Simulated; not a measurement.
# NbGa2 (element-swapped structure): how the settings move a single-point run

Aim: see which settings change the result for NbGa2 (element-swapped structure), by how much, and at what cost.

Program: an electronic-structure code. Level of theory: reference: DFT r2SCAN, plane waves, PAW, scalar-relativistic, no spin polarisation. These are calculated values, not measurements.

1 further run of the same task is left out (for a known fault of the program).

### Step 1. The starting structure

The structure is hexagonal, space group P6/mmm (No. 191). Conventional cell: a = 4.199 Å, b = 4.199 Å, c = 4.019 Å, α = 90.00°, β = 90.00°, γ = 120.00°. Nb (site symmetry 6/mmm) has 12 Ga at 3.15 Å as nearest neighbours. Ga (site symmetry -6m2) is surrounded by 3 Ga at 2.42 Å.

Structure file:

```xyz
3
Lattice="2.0993 3.6360 0.0000 -2.0993 3.6360 0.0000 0.0000 0.0000 4.0191" Properties=species:S:1:pos:R:3 pbc="T T T"
Nb    0.0000    0.0000    0.0000
Ga   -0.0002    2.4242    2.0096
Ga   -0.0002    4.8479    2.0096
```

### Step 2. Reference

The input, input.yaml:

```yaml
crystal:
  lattice:
    - [2.09927464, 3.63604691, 0.0]
    - [-2.09927464, 3.63604691, 0.0]
    - [0.0, 0.0, 4.01913158]
  atoms:
    - { symbol: Nb, position: [0.0, 0.0, 0.0] }
    - { symbol: Ga, position: [0.3333, 0.3334, 0.5] }
    - { symbol: Ga, position: [0.6666, 0.6667, 0.5] }
  symmetry: { tolerance: 0.0003 }
kpoints:
  mp_grid: { grid: [5, 5, 5], shift: [0, 0, 0] }
magnetization:
  spin_polarized: false
scf:
  occupations: { method: fermi_dirac }
hamiltonian:
  pseudopotentials: { kind: paw }
  xc: r2scan
basis:
  ecutwfc: 500
output:
  forces: true
  stress: true
  eigenvalues: true
  write_density: true
  write_potential: true
  elf: true
  volumetric_format: npy
```

The run is started by

```
$ dft run input.yaml --threads 1 --pin off --max-ram 2560MiB --backend cpu --events-out ev --progress --plain --runs-dir out
```

The log of the run, shortened:

```text
Warning: the atoms were moved onto the symmetric positions of the space group found under crystal.symmetry.tolerance 3.0e-4 (fractional; no operation is sought that the atoms, as they stand in a round, miss by more than twice it, and no atom is moved by as much as it), and the run uses [...]
Warning: RAYON_NUM_THREADS=1 ignored (pool sized by the plan → 1); use --threads N
[...]
Pseudopotentials: kind: paw
Pseudopotential: Nb, paw, valence charge 13, recommended cutoff 500 eV (meta_gga), Nb.paw
Pseudopotential: Ga, paw, valence charge 13, recommended cutoff 500 eV (meta_gga), Ga.paw
Functional definition: r2SCAN
[...]
Crystal: 3 atoms, lattice volume = 61.357 Å³
Basis set: ecut = 500 eV, 1569 PW (Γ), exchange–correlation on 128×128×120 points (64 copies of the dense FFT grid, shifted against one another)
Bands: 24, of which v1, the nominal top of the filled ones, is band 20 counted from 1 (19 counted from 0)
Symmetry: 24 space group operations
Space group: P6/mmm (ITA 191), of the structure as read, at distance tolerance 1.2e-3 Å
k-points: 15 of 125
[...]
SCF iter   1: F=—  HF=-12143.260594 eV  |F-HF|=—  |Δ(HF+E_count)|=         —  Δρ=1.22e-2  dr2=1.24e-1  dr2_τ=2.30e-2  ethr=1.77e-3  ⟨swp⟩=5.2  Hψ=1363  notcnv=0
[...]
SCF iter   8: F=-12143.250337 eV  HF=-12143.250337 eV  |F-HF|=2.94e-8  |Δ(HF+E_count)|=   3.36e-7  Δρ=6.19e-6  dr2=2.61e-8  dr2_τ=7.12e-10  ethr=2.56e-10  ⟨swp⟩=8.9  Hψ=2607  notcnv=0
[...]
SCF converged after 8 iterations
Free energy (F): -12143.250337 eV
[...]
E sigma→0 (E₀):  -12143.225886 eV
Entropy (-TS):   -0.048903 eV (-16.301 meV/atom)
Fermi energy:    11.425844 eV
[...]
--- Forces (eV/Å), atoms counted from 1 ---
  atom   1  Nb     0.00000000     0.00000000     0.00000000
  atom   2  Ga     0.00000000     0.00000000     0.00000000
  atom   3  Ga     0.00000000    -0.00000000     0.00000000
[...]
--- Stress (GPa, compression-positive) ---
      -14.624452      -0.000000       0.000000
        0.000000     -14.624452      -0.000000
        0.000000      -0.000000     -23.024268
  P = ⅓ Tr σ = -17.4244 GPa (-174.244 kbar)
--- Band table (eV; the first three rows and the last of 15) ---
  k-point 0: bands = ["-46.4241", "-21.7267", "-21.7001", "-21.7001", "-4.6384", "-4.5617", "-4.5617", "-4.4976", "-4.4976", "-4.3650", "-4.3650", "-4.2222", "-4.2222", "-4.1707", "0.3602", "9.2509", "9.2509", "9.7932", "10.6773", "11.5304", "11.5304", "12.3570", "14.3274", "14.3274"]
[...]
```

Wall time 2.6 s (1 thread of Intel Xeon 6975P-C (Granite Rapids), shared host); peak memory 0.52 GiB.

### Step 3. Changed: mp_grid.grid [3, 3, 3]

Changes to input.yaml since step 2:

```diff
@@ -11,3 +11,3 @@
 kpoints:
-  mp_grid: { grid: [5, 5, 5], shift: [0, 0, 0] }
+  mp_grid: { grid: [3, 3, 3], shift: [0, 0, 0] }
 magnetization:
```

The run is started by

```
$ dft run input.yaml --threads 1 --pin off --max-ram 2560MiB --backend cpu --events-out ev --progress --plain --runs-dir out
```

The log of the run, shortened:

```text
Warning: the atoms were moved onto the symmetric positions of the space group found under crystal.symmetry.tolerance 3.0e-4 (fractional; no operation is sought that the atoms, as they stand in a round, miss by more than twice it, and no atom is moved by as much as it), and the run uses [...]
Warning: RAYON_NUM_THREADS=1 ignored (pool sized by the plan → 1); use --threads N
[...]
[... 4 set-up lines as earlier in the session ...]
[...]
Crystal: 3 atoms, lattice volume = 61.357 Å³
Basis set: ecut = 500 eV, 1569 PW (Γ), exchange–correlation on 128×128×120 points (64 copies of the dense FFT grid, shifted against one another)
Bands: 24, of which v1, the nominal top of the filled ones, is band 20 counted from 1 (19 counted from 0)
[... 2 set-up lines as earlier in the session ...]
k-points: 6 of 27
[...]
SCF iter   1: F=—  HF=-12143.036284 eV  |F-HF|=—  |Δ(HF+E_count)|=         —  Δρ=1.22e-2  dr2=1.01e-1  dr2_τ=2.09e-2  ethr=1.77e-3  ⟨swp⟩=5.0  Hψ=537  notcnv=0
[...]
SCF iter   9: F=-12143.046180 eV  HF=-12143.046180 eV  |F-HF|=4.22e-9  |Δ(HF+E_count)|=   4.53e-7  Δρ=5.27e-6  dr2=2.41e-8  dr2_τ=3.63e-10  ethr=2.56e-10  ⟨swp⟩=8.8  Hψ=989  notcnv=0
[...]
SCF converged after 9 iterations
Free energy (F): -12143.046180 eV
[...]
E sigma→0 (E₀):  -12142.978338 eV
Entropy (-TS):   -0.135683 eV (-45.228 meV/atom)
Fermi energy:    11.562809 eV
[...]
--- Forces (eV/Å), atoms counted from 1 ---
  atom   1  Nb     0.00000000     0.00000000     0.00000000
  atom   2  Ga     0.00000000     0.00000000     0.00000000
  atom   3  Ga     0.00000000    -0.00000000     0.00000000
[...]
--- Stress (GPa, compression-positive) ---
      -14.104596      -0.000000       0.000000
        0.000000     -14.104596      -0.000000
        0.000000      -0.000000     -21.283244
  P = ⅓ Tr σ = -16.4975 GPa (-164.975 kbar)
--- Band table (eV; the first three rows and the last of 6) ---
[... band rows left out ...]
[...]
```

It took 1.9 s on 1 thread of Intel Xeon 6975P-C (Granite Rapids), shared host; peak memory 0.49 GiB.

Changing the k-point mesh moves the energy by +68.1 meV/atom, and the pressure goes from -17.4 to -16.5 GPa. Sampling errors of the energy have no fixed sign. The variant is not converged in its settings.

### Step 4. Changing settings: accuracy high, spin_polarized left out

Changes to input.yaml since step 2:

```diff
@@ -12,4 +12,2 @@
   mp_grid: { grid: [5, 5, 5], shift: [0, 0, 0] }
-magnetization:
-  spin_polarized: false
 scf:
@@ -29 +27,2 @@
   volumetric_format: npy
+accuracy: high
```

The run is started by

```
$ dft run input.yaml --threads 1 --pin off --max-ram 2560MiB --backend cpu --events-out ev --progress --plain --runs-dir out
```

The log of the run, shortened:

```text
Warning: the atoms were moved onto the symmetric positions of the space group found under crystal.symmetry.tolerance 3.0e-4 (fractional; no operation is sought that the atoms, as they stand in a round, miss by more than twice it, and no atom is moved by as much as it), and the run uses [...]
Warning: RAYON_NUM_THREADS=1 ignored (pool sized by the plan → 1); use --threads N
[...]
[... 4 set-up lines as earlier in the session ...]
[...]
Crystal: 3 atoms, lattice volume = 61.357 Å³
Basis set: ecut = 500 eV, 1569 PW (Γ), exchange–correlation on 180×180×180 points (125 copies of the dense FFT grid, shifted against one another)
Bands: 24, of which v1, the nominal top of the filled ones, is band 20 counted from 1 (19 counted from 0)
[... 2 set-up lines as earlier in the session ...]
k-points: 15 of 125
[...]
SCF iter   1: F=—  HF=-12143.260606 eV  |F-HF|=—  |Δ(HF+E_count)|=         —  Δρ=1.22e-2  dr2=1.24e-1  dr2_τ=2.30e-2  ethr=1.77e-3  ⟨swp⟩=5.1  Hψ=1360  notcnv=0
[...]
SCF iter  12: F=-12143.250337 eV  HF=-12143.250337 eV  |F-HF|=0.00e0  |Δ(HF+E_count)|=  4.73e-11  Δρ=6.12e-8  dr2=2.17e-12  dr2_τ=1.06e-13  ethr=1.00e-12  ⟨swp⟩=5.5  Hψ=1607  notcnv=0
[...]
SCF converged after 12 iterations
Free energy (F): -12143.250337 eV
[...]
E sigma→0 (E₀):  -12143.225885 eV
Entropy (-TS):   -0.048905 eV (-16.302 meV/atom)
Fermi energy:    11.425866 eV
[...]
--- Forces (eV/Å), atoms counted from 1 ---
  atom   1  Nb     0.00000000     0.00000000     0.00000000
  atom   2  Ga    -0.00000000     0.00000000     0.00000000
  atom   3  Ga     0.00000000    -0.00000000     0.00000000
[...]
--- Stress (GPa, compression-positive) ---
      -14.624462       0.000000       0.000000
        0.000000     -14.624462      -0.000000
        0.000000      -0.000000     -23.023957
  P = ⅓ Tr σ = -17.4243 GPa (-174.243 kbar)
--- Band table (eV; the first three rows and the last of 15) ---
[... band rows left out ...]
[...]
```

Run time: 4 s. Hardware: 1 thread of Intel Xeon 6975P-C (Granite Rapids), shared host; peak memory 0.75 GiB.

With the changed accuracy level and spin polarisation the energy stays within 0.5 meV/atom: both runs are without spin polarisation.

### Step 5. Changed: occupations.method gaussian, occupations.width 0.05

Changes to input.yaml since step 2:

```diff
@@ -15,3 +15,3 @@
 scf:
-  occupations: { method: fermi_dirac }
+  occupations: { method: gaussian, width: 0.05 }
 hamiltonian:
@@ -25,5 +25 @@
   eigenvalues: true
-  write_density: true
-  write_potential: true
-  elf: true
-  volumetric_format: npy
```

The run is started by

```
$ dft run input.yaml --threads 1 --pin off --max-ram 2560MiB --backend cpu --events-out ev --progress --plain --runs-dir out
```

The log of the run, shortened:

```text
Warning: the atoms were moved onto the symmetric positions of the space group found under crystal.symmetry.tolerance 3.0e-4 (fractional; no operation is sought that the atoms, as they stand in a round, miss by more than twice it, and no atom is moved by as much as it), and the run uses [...]
Warning: RAYON_NUM_THREADS=1 ignored (pool sized by the plan → 1); use --threads N
[...]
[... 4 set-up lines as earlier in the session ...]
[...]
Crystal: 3 atoms, lattice volume = 61.357 Å³
Basis set: ecut = 500 eV, 1569 PW (Γ), exchange–correlation on 128×128×120 points (64 copies of the dense FFT grid, shifted against one another)
Bands: 24, of which v1, the nominal top of the filled ones, is band 20 counted from 1 (19 counted from 0)
[... 2 set-up lines as earlier in the session ...]
k-points: 15 of 125
[...]
SCF iter   1: F=—  HF=-12143.237703 eV  |F-HF|=—  |Δ(HF+E_count)|=         —  Δρ=1.21e-2  dr2=1.10e-1  dr2_τ=2.23e-2  ethr=1.77e-3  ⟨swp⟩=5.5  Hψ=1423  notcnv=0
[...]
SCF iter   8: F=-12143.231620 eV  HF=-12143.231620 eV  |F-HF|=1.34e-8  |Δ(HF+E_count)|=   5.26e-7  Δρ=4.79e-6  dr2=1.40e-8  dr2_τ=4.50e-10  ethr=2.56e-10  ⟨swp⟩=6.1  Hψ=1546  notcnv=0
[...]
SCF converged after 8 iterations
Free energy (F): -12143.231620 eV
[...]
E sigma→0 (E₀):  -12143.230926 eV
Entropy (-TS):   -0.001389 eV (-0.463 meV/atom)
Fermi energy:    11.457997 eV
[...]
--- Forces (eV/Å), atoms counted from 1 ---
  atom   1  Nb     0.00000000    -0.00000000     0.00000000
  atom   2  Ga    -0.00000000     0.00000000     0.00000000
  atom   3  Ga    -0.00000000    -0.00000000     0.00000000
[...]
--- Stress (GPa, compression-positive) ---
      -14.921215       0.000000       0.000000
        0.000000     -14.921215      -0.000000
        0.000000      -0.000000     -22.973960
  P = ⅓ Tr σ = -17.6055 GPa (-176.055 kbar)
--- Band table (eV; the first three rows and the last of 15) ---
[... band rows left out ...]
[...]
```

It took 2.1 s on 1 thread of Intel Xeon 6975P-C (Granite Rapids), shared host; peak memory 0.52 GiB.

Changing the smearing moves the energy by -1.7 meV/atom (σ→0 values).

### Step 6. Comparison

```
                                                   run     ending        energy change  pressure (GPa)  gap (eV)  force (eV/Å)  cycles   time
                                             reference  converged                    0           -17.4      0.00          0.00       8  2.6 s
                             1: mp_grid.grid [3, 3, 3]  converged       +68.1 meV/atom           -16.5      0.00          0.00       9  1.9 s
             2: accuracy high, spin_polarized left out  converged         0.0 meV/atom           -17.4      0.00          0.00      12    4 s
3: occupations.method gaussian, occupations.width 0.05  converged  -1.7 meV/atom (σ→0)           -17.6      0.00          0.00       8  2.1 s
```

Times don't compare one to one where runs were asked for different outputs or read a saved state (see the inputs); cycles may leave out searches for a lower state.

Residual by cycle in the longest SCF loop of each run; runs are numbered as in the table. The quantity is the density residual dr2, in eV.

```
cycle  reference    run 1    run 2    run 3
    1      0.124    0.101    0.124     0.11
    2    0.00456  0.00978  0.00456   0.0068
    3    0.00259  0.00613  0.00259  0.00211
    4     3.3e-4   8.8e-4   3.3e-4   2.7e-4
    5     1.0e-4   2.6e-4   1.0e-4   5.5e-5
    6     4.0e-6   3.3e-5   4.1e-6   1.1e-5
    7     6.1e-7   3.5e-6   6.2e-7   3.0e-7
    8     2.6e-8   2.3e-7   2.6e-8   1.4e-8
    9          -   2.4e-8   3.0e-9        -
   10          -        -  3.5e-10        -
   11          -        -  6.3e-11        -
   12          -        -  2.2e-12        -
```

**Reading.** The structure is not at rest: the sound run finds -17 GPa, so these are no properties of the relaxed crystal. 

The reference has limits of its own: it is run without spin, though an odd electron count or open d shells could carry moments; its mesh is coarse for a cell with so small a gap or none; the structure is made up and not relaxed.
